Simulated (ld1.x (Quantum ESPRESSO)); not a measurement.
**As: an input that ld1.x accepts and what odd changes do to it**

A potential is built and tested first. Its input is then changed in one place at a time, on purpose and often against sense, to learn how the program reacts.

Program: ld1.x (Quantum ESPRESSO) 7.5. Reference atom: PBE, scalar-relativistic, spherical and spin-unpolarised. All values are calculated.

10 further runs of the same task are left out: 5 that didn't finish, 5 set aside as unsound or not needed.

### Step 1. Starting point

The settings as typed:

| Property | Result |
| --- | --- |
| element | arsenic (As, Z = 33) |
| type | norm-conserving Troullier–Martins (Kleinman–Bylander form) |
| frozen core | [Ar] |
| valence charge | 15 |
| reference configuration | 3d10 4s2 4p1 (charge +2) |
| partial waves | 4s (bound): rc 1.50 bohr; 4p (bound): rc 1.35 bohr; 3d (bound): rc 0.85 bohr |
| local potential | all-electron potential smoothed inside 1.25 bohr (lloc = -1) |
| core correction | a·sin(br)/r model core inside 0.65 bohr |

The outer shells as boxes (Hund's rule for the drawing; the calculation is spin-unpolarised):

```
[Ar] core
3d [↑↓][↑↓][↑↓][↑↓][↑↓]
4s [↑↓]
4p [↑ ][  ][  ]
```

An earlier all-electron run gives the scale for the radii.

All-electron outer shells of the reference configuration (PBE, scalar-relativistic, ld1.x):

```json
{"shell": "3p", "level (eV)": "-155.03", "outermost node (bohr)": "0.22", "outermost maximum (bohr)": "0.52"}
{"shell": "3d", "level (eV)": "-61.94", "outermost node (bohr)": "–", "outermost maximum (bohr)": "0.47"}
{"shell": "4s", "level (eV)": "-33.45", "outermost node (bohr)": "0.73", "outermost maximum (bohr)": "1.57"}
{"shell": "4p", "level (eV)": "-22.67", "outermost node (bohr)": "0.77", "outermost maximum (bohr)": "1.83"}
{"shell": "4f", "level (eV)": "-4.10", "outermost node (bohr)": "–", "outermost maximum (bohr)": "5.63"}
```

### Step 2. The input that generates

As.in reads:

```
 &input
   title='As', zed=33., rel=1, dft='PBE', iswitch=3,
   config='[Ar] 3d10 4s2 4p1',
   nld=3, rlderiv=1.65, eminld=-7.0, emaxld=5.0, deld=0.02
 /
 &inputp
   pseudotype=2, tm=.true., lloc=-1, rcloc=1.25,
   nlcc=.true., rcore=0.65,
   file_pseudopw='As.UPF', file_wfcaegen='ae.wfc', file_wfcncgen='nc.wfc', file_beta='beta', file_chi='chi'
 /
3
4S  1  0   2.00   0.00  1.50  1.50  0.0
4P  2  1   1.00   0.00  1.35  1.35  0.0
3D  3  2  10.00   0.00  0.85  0.85  0.0
 &test
   configts(1)='3d10 4s2 4p1'
 /
```

Command:

```
$ ld1.x < As.in > As.out
```

What the program wrote to As.out (without the banner and most projector matrices):

```text
     Program LD1 v.7.5
     --------------------------- All-electron run ----------------------------

     As
     scalar relativistic calculation

     atomic number is 33.00
     dft =PBE   lsd =0 sic =0 latt =0  beta=0.20 tr2=1.0E-14
     Exchange-correlation= PBE
                           (   1   4   3   4   0   0   0)
     mesh =1209 r(mesh) =  99.83237 a.u. xmin = -7.00 dx = 0.01250
     1 Ry =  13.60569312 eV, c = 137.03599908

     n l     nl                  e(Ry)          e(Ha)          e(eV)
     1 0     1S 1( 2.00)      -862.9649      -431.4824    -11741.2351
     2 0     2S 1( 2.00)      -110.8521       -55.4261     -1508.2202
     2 1     2P 1( 6.00)       -97.3963       -48.6981     -1325.1437
     3 0     3S 1( 2.00)       -15.5570        -7.7785      -211.6632
     3 1     3P 1( 6.00)       -11.3946        -5.6973      -155.0309
     3 2     3D 1(10.00)        -4.5524        -2.2762       -61.9382
     4 0     4S 1( 2.00)        -2.4583        -1.2292       -33.4470
     4 1     4P 1( 1.00)        -1.6661        -0.8331       -22.6685

     final scf error:  2.3E-15 reached in  22 iterations

     Etot =   -4519.627442 Ry,   -2259.813721 Ha,  -61492.664003 eV

     Ekin =    4606.782096 Ry,    2303.391048 Ha,   62678.463489 eV
     Encl =  -10846.304000 Ry,   -5423.152000 Ha, -147571.483744 eV
     Eh   =    1885.989507 Ry,     942.994754 Ha,   25660.194466 eV
     Exc  =    -166.095045 Ry,     -83.047523 Ha,   -2259.838214 eV

     normalization and overlap integrals

     s(1S/1S) =  1.000000  <r> =   0.0455  <r2> =    0.0028  r(max) =   0.0296
     s(2S/2S) =  1.000000  <r> =   0.2027  <r2> =    0.0485  r(max) =   0.1701
     s(2P/2P) =  1.000000  <r> =   0.1772  <r2> =    0.0385  r(max) =   0.1358
     s(3S/3S) =  1.000000  <r> =   0.5982  <r2> =    0.4123  r(max) =   0.5239
     s(3P/3P) =  1.000000  <r> =   0.6169  <r2> =    0.4472  r(max) =   0.5239
     s(3D/3D) =  1.000000  <r> =   0.6752  <r2> =    0.5747  r(max) =   0.4740
     s(4S/4S) =  1.000000  <r> =   1.8077  <r2> =    3.7148  r(max) =   1.5738
     s(4P/4P) =  1.000000  <r> =   2.1460  <r2> =    5.2768  r(max) =   1.8285

     ------------------------ End of All-electron run ------------------------

     --------------------- Generating NC pseudopotential ---------------------

      Generating local potential from pseudized AE potential:
      Matching radius rcloc =   1.2500

      Local pseudo, rcloc= 1.257 Estimated cut-off energy=    14.93 Ry

      Computing core charge for nlcc:

       r > 0.66 : true rho core
       r < 0.66 : rho core = a sin(br)/r    a=  29.37  b=   3.69

      Integrated core pseudo-charge :   8.38

      Wfc   4S  rcut= 1.497  Using Troullier-Martins method

      Wfc   4P  rcut= 1.355  Using Troullier-Martins method

      Wfc   3D  rcut= 0.842  Using Troullier-Martins method

     ------------------- End of pseudopotential generation -------------------

     [... the all-electron block is printed once more ...]


     Computing logarithmic derivative in   1.64421
     Computing logarithmic derivative in   1.64421
     Computing the partial wave expansion
     R is outside the sphere for l=    0 j= 0.00
     R is outside the sphere for l=    1 j= 0.00
     R is outside the sphere for l=    2 j= 0.00

     ---------------------- Testing the pseudopotential ----------------------

     As
     scalar relativistic calculation

     atomic number is 33.00   valence charge is 15.00
     dft =PBE   lsd =0 sic =0 latt =0  beta=0.20 tr2=1.0E-14
     mesh =1209 r(mesh) =  99.83237 xmin = -7.00 dx = 0.01250

     n l     nl             e AE (Ry)        e PS (Ry)    De AE-PS (Ry)
     3 2     3D   1(10.00)       -4.55237       -4.55243        0.00006
     1 0     4S   1( 2.00)       -2.45831       -2.45832        0.00001
     2 1     4P   1( 1.00)       -1.66610       -1.66609       -0.00002

     eps = 8.7E-15  iter = 11

     Etot =   -4519.627442 Ry,   -2259.813721 Ha,  -61492.664003 eV
     Etotps =  -241.188691 Ry,    -120.594345 Ha,   -3281.539308 eV

     Ekin =     300.699914 Ry,     150.349957 Ha,    4091.230751 eV
     Encl =    -475.616540 Ry,    -237.808270 Ha,   -6471.092681 eV
     Ehrt =     173.682163 Ry,      86.841082 Ha,    2363.066214 eV
     Ecxc =     -53.493480 Ry,     -26.746740 Ha,    -727.815866 eV
     (Ecc =     -19.444019 Ry,      -9.722010 Ha,    -264.549356 eV)
     Epseu=    -186.460749 Ry,     -93.230374 Ha,   -2536.927727 eV

     ---------------------- End of pseudopotential test ----------------------
```

Wall time 4.2 s (1 thread, shared host). (Generation and the later configuration tests together.)

Partial waves on a coarse radial grid (AE all-electron, PS pseudo):

```csv
r (bohr),4p AE,4p PS,4s AE,4s PS
0.075,0.1833,0.0066,0.0910,0.0181
0.150,0.1592,0.0255,0.2451,0.0369
0.225,-0.0239,0.0541,0.0533,0.0573
0.300,-0.2022,0.0886,-0.1970,0.0801
0.375,-0.3098,0.1248,-0.3597,0.1062
0.450,-0.3400,0.1589,-0.4072,0.1365
0.525,-0.3088,0.1888,-0.3607,0.1721
0.600,-0.2365,0.2141,-0.2530,0.2139
0.675,-0.1403,0.2364,-0.1127,0.2625
0.750,-0.0331,0.2585,0.0390,0.3181
0.825,0.0763,0.2837,0.1882,0.3804
0.900,0.1823,0.3151,0.3264,0.4479
0.975,0.2812,0.3551,0.4489,0.5185
1.050,0.3710,0.4047,0.5536,0.5888
1.125,0.4508,0.4619,0.6402,0.6553
1.200,0.5202,0.5223,0.7091,0.7143
1.275,0.5794,0.5795,0.7618,0.7631
1.350,0.6288,0.6288,0.7997,0.7999
1.425,0.6690,0.6690,0.8246,0.8246
1.500,0.7006,0.7006,0.8379,0.8379
1.575,0.7243,0.7243,0.8413,0.8413
1.650,0.7408,0.7408,0.8363,0.8363
1.725,0.7509,0.7509,0.8242,0.8242
1.800,0.7551,0.7551,0.8063,0.8063
1.875,0.7542,0.7542,0.7837,0.7837
1.950,0.7487,0.7487,0.7574,0.7574
```

### Step 3. Configuration tests

As.test.in reads:

```
 &input
   title='As', zed=33., rel=1, dft='PBE', iswitch=2,
   config='[Ar] 3d10 4s2 4p1'
 /
 &test
   file_pseudo='As.UPF', nconf=8,
   configts(1)='3d10 4s2 4p1',
   configts(2)='3d10 4s2 4p3',
   configts(3)='3d10 4s2 4p2',
   configts(4)='3d10 4s2 4p0',
   configts(5)='3d10 4s1 4p4',
   configts(6)='3d10 4s2 4p3.3',
   configts(7)='3d10 4s1 4p0',
   configts(8)='3d10 4s1 4p3'
 /
```

Command:

```
$ ld1.x < As.test.in > As.test.out
```

As.test.out, the pseudopotential blocks, each with the warnings that came before it:

```text
     ---------------------- Testing the pseudopotential ----------------------

     As
     scalar relativistic calculation

     atomic number is 33.00   valence charge is 15.00
     dft =PBE   lsd =0 sic =0 latt =0  beta=0.20 tr2=1.0E-14
     mesh =1209 r(mesh) =  99.83237 xmin = -7.00 dx = 0.01250

     n l     nl             e AE (Ry)        e PS (Ry)    De AE-PS (Ry)
     3 2     3D   1(10.00)       -4.55237       -4.55243        0.00006
     1 0     4S   1( 2.00)       -2.45831       -2.45832        0.00001
     2 1     4P   1( 1.00)       -1.66610       -1.66609       -0.00002

     eps = 5.6E-15  iter =  8

     Etot =   -4519.627442 Ry,   -2259.813721 Ha,  -61492.664003 eV
     Etotps =  -241.188689 Ry,    -120.594344 Ha,   -3281.539284 eV

     Ekin =     300.699919 Ry,     150.349959 Ha,    4091.230815 eV
     Encl =    -475.616540 Ry,    -237.808270 Ha,   -6471.092692 eV
     Ehrt =     173.682164 Ry,      86.841082 Ha,    2363.066220 eV
     Ecxc =     -53.493480 Ry,     -26.746740 Ha,    -727.815868 eV
     (Ecc =     -19.444019 Ry,      -9.722010 Ha,    -264.549356 eV)
     Epseu=    -186.460751 Ry,     -93.230376 Ha,   -2536.927760 eV

     ---------------------- End of pseudopotential test ----------------------

     BEWARE! Errors in PS-KS equations
     Warning: n=1, l=0 expected 0 nodes, found 1
     Warning: n=2, l=1 expected 0 nodes, found 1
     Warning: n=3, l=2 expected 0 nodes, found 1
     ---------------------- Testing the pseudopotential ----------------------

     As
     [...]
     n l     nl             e AE (Ry)        e PS (Ry)    De AE-PS (Ry)
     3 2     3D   1(10.00)       -2.98741       -4.77234        1.78493  !
     1 0     4S   1( 2.00)       -1.06528       -1.38487        0.31959  !
     2 1     4P   1( 3.00)       -0.38182       -1.77390        1.39208  !

     eps = 6.1E-15  iter = 40

     Etot =   -4521.616832 Ry,   -2260.808416 Ha,  -61519.731037 eV
     Etotps =  -242.353692 Ry,    -121.176846 Ha,   -3297.389956 eV
     dEtot_ae =      -1.989390 Ry
     dEtot_ps =      -1.165003 Ry,   Delta E=      -0.824387 Ry

     [...]
     ---------------------- End of pseudopotential test ----------------------

     BEWARE! Errors in PS-KS equations
     ---------------------- Testing the pseudopotential ----------------------

     As
     [...]
     n l     nl             e AE (Ry)        e PS (Ry)    De AE-PS (Ry)
     3 2     3D   1(10.00)       -3.70427       -0.56603       -3.13824  !
     1 0     4S   1( 2.00)       -1.71657       -1.71657        0.00000
     2 1     4P   1( 2.00)       -0.98044       -0.34736       -0.63308  !

     eps = 7.7E-15  iter = 31

     Etot =   -4520.944389 Ry,   -2260.472195 Ha,  -61510.581986 eV
     Etotps =   -29.232159 Ry,     -14.616079 Ha,    -397.723778 eV
     dEtot_ae =      -1.316947 Ry
     dEtot_ps =     211.956530 Ry,   Delta E=    -213.273478 Ry

     [...]
     ---------------------- End of pseudopotential test ----------------------

     BEWARE! Errors in PS-KS equations
     ---------------------- Testing the pseudopotential ----------------------

     As
     [...]
     n l     nl             e AE (Ry)        e PS (Ry)    De AE-PS (Ry)
     3 2     3D   1(10.00)       -5.50623       -7.84943        2.34321  !
     1 0     4S   1( 2.00)       -3.26556       -3.26556        0.00000
     2 1     4P   1( 0.00)       -2.41608       -2.41608        0.00000

     eps = 6.6E-16  iter = 17

     Etot =   -4517.591313 Ry,   -2258.795657 Ha,  -61464.961066 eV
     Etotps =  -237.288233 Ry,    -118.644116 Ha,   -3228.470873 eV
     dEtot_ae =       2.036128 Ry
     dEtot_ps =       3.900456 Ry,   Delta E=      -1.864328 Ry

     [...]
     ---------------------- End of pseudopotential test ----------------------

     BEWARE! Errors in PS-KS equations
     ---------------------- Testing the pseudopotential ----------------------

     As
     [...]
     n l     nl             e AE (Ry)        e PS (Ry)    De AE-PS (Ry)
     3 2     3D   1(10.00)       -3.10880       -3.94083        0.83202  !
     1 0     4S   1( 1.00)       -1.12970       -1.12970        0.00000
     2 1     4P   1( 4.00)       -0.42908       -1.08384        0.65476  !

     eps = 7.1E-15  iter = 30

     Etot =   -4520.924689 Ry,   -2260.462344 Ha,  -61510.313946 eV
     Etotps =  -242.136733 Ry,    -121.068367 Ha,   -3294.438088 eV
     dEtot_ae =      -1.297247 Ry
     dEtot_ps =      -0.948045 Ry,   Delta E=      -0.349202 Ry

     [...]
     ---------------------- End of pseudopotential test ----------------------

     BEWARE! Errors in PS-KS equations
     ---------------------- Testing the pseudopotential ----------------------

     As
     [...]
     n l     nl             e AE (Ry)        e PS (Ry)    De AE-PS (Ry)
     3 2     3D   1(10.00)       -2.80484       -1.26592       -1.53892  !
     1 0     4S   1( 2.00)       -0.89417       -0.89417        0.00000
     2 1     4P   1( 3.30)       -0.22500       -0.04638       -0.17861  !

     eps = 4.1E-15  iter = 24

     Etot =   -4521.707525 Ry,   -2260.853762 Ha,  -61520.964971 eV
     Etotps =   -34.044652 Ry,     -17.022326 Ha,    -463.201086 eV
     dEtot_ae =      -2.080083 Ry
     dEtot_ps =     207.144037 Ry,   Delta E=    -209.224120 Ry

     [...]
     ---------------------- End of pseudopotential test ----------------------

     BEWARE! Errors in PS-KS equations
     ---------------------- Testing the pseudopotential ----------------------

     As
     [...]
     n l     nl             e AE (Ry)        e PS (Ry)    De AE-PS (Ry)
     3 2     3D   1(10.00)       -6.65894       -7.84943        1.19049  !
     1 0     4S   1( 1.00)       -4.18762       -4.18762        0.00000
     2 1     4P   1( 0.00)       -3.27438       -4.18290        0.90852  !

     eps = 1.5E-15  iter = 14

     Etot =   -4513.868824 Ry,   -2256.934412 Ha,  -61414.314022 eV
     Etotps =  -234.944727 Ry,    -117.472363 Ha,   -3196.585855 eV
     dEtot_ae =       5.758617 Ry
     dEtot_ps =       6.243962 Ry,   Delta E=      -0.485344 Ry

     [...]
     ---------------------- End of pseudopotential test ----------------------

     BEWARE! Errors in PS-KS equations
     ---------------------- Testing the pseudopotential ----------------------

     As
     [...]
     n l     nl             e AE (Ry)        e PS (Ry)    De AE-PS (Ry)
     3 2     3D   1(10.00)       -3.82638       -4.77234        0.94596  !
     1 0     4S   1( 1.00)       -1.78309       -1.78309        0.00000
     2 1     4P   1( 3.00)       -1.03360       -1.77390        0.74029  !

     eps = 7.1E-15  iter = 22

     Etot =   -4520.201533 Ry,   -2260.100767 Ha,  -61500.474919 eV
     Etotps =  -241.367050 Ry,    -120.683525 Ha,   -3283.966010 eV
     dEtot_ae =      -0.574092 Ry
     dEtot_ps =      -0.178361 Ry,   Delta E=      -0.395731 Ry

     [...]
     ---------------------- End of pseudopotential test ----------------------
```

7 tests gave no usable energy difference (3d10 4s2 4p3; 3d10 4s2 4p2; 3d10 4s2 4p0; 3d10 4s1 4p4; others).

[end of part 1 of 2]
